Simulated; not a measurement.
# F2GaH, SMILES [F][GaH][F]: vertical energies of changing the electron count

With the program through its Python package.

Typed at the interpreter:
```pycon
>>> import dft as az
>>> BASIS = 'def2-SVPD'
>>> FUNCTIONAL = 'B3LYP'
>>> def single_point(molecule, charge=0, unpaired=0):
...     calc = molecule.calculation().basis(gaussian=BASIS).functional(FUNCTIONAL).accuracy('medium')
...     if charge:
...         calc = calc.charge(charge)
...     if unpaired:
...         calc = calc.spin('collinear', total=unpaired)
...     report = calc.run(threads=1).report
...     if report['published_state_doubts']:
...         print('  doubts:', report['published_state_doubts'])
...     return report['free_energy_ev']
...
>>> geometry_ang = [
...     ('F', [-0.9266, -0.4587, 1.1373]),
...     ('Ga', [0.0578, 0.1008, -0.2606]),
...     ('F', [1.6572, -0.4133, 0.3353]),
...     ('H', [-0.7328, 0.711, -1.2323]),
... ]
>>> geometry = az.Crystal.molecule()
>>> for symbol, xyz in geometry_ang:
...     geometry = geometry.atom(symbol, xyz)
...
>>> # total-energy differences at one geometry
>>> parent = single_point(geometry, 0, 0)
>>> cation = single_point(geometry, 1, 1)
>>> print(f'E(N)   = {parent:.5f} eV')
E(N)   = -57820.53981 eV
>>> print(f'E(N-1) = {cation:.5f} eV  (1 unpaired)')
E(N-1) = -57807.33659 eV  (1 unpaired)
>>> print(f'vertical ionisation energy {cation - parent:.3f} eV')
vertical ionisation energy 13.203 eV
>>> anion = single_point(geometry, -1, 1)
>>> print(f'E(N+1) = {anion:.5f} eV  (1 unpaired)')
E(N+1) = -57820.49326 eV  (1 unpaired)
>>> print(f'vertical electron affinity {parent - anion:.3f} eV' + ('' if anion < parent else ' (unbound in this basis)'))
vertical electron affinity -0.047 eV (unbound in this basis)
>>> print(f'fundamental gap IP - EA = {cation + anion - 2 * parent:.3f} eV')
fundamental gap IP - EA = 13.250 eV
```

At this unrelaxed geometry removing an electron costs 13.20 eV and an added one is unbound in this basis (by 0.05 eV).

These settings explore the input space; basis and method may be short of convergence. The geometry is a force-field or estimated start, not a minimum of this method, and the basis set is short of its limit. All parts are taken at fixed geometry, without zero-point energy. At an unrelaxed start these energies can be a whole eV from those at the minimum, and a small affinity can change sign. b3lyp holds the VWN-RPA fit, as in Gaussian; the form of ORCA and Turbomole is b3lyp5. A negative electron affinity means that the anion is unbound here; its size hangs on the basis and tends to about zero as the basis grows, and so does its part in any gap built on it. Wall time of the script: 41 s on 1 thread of Arm Neoverse V2 (shared host), peak memory 0.31 GiB.
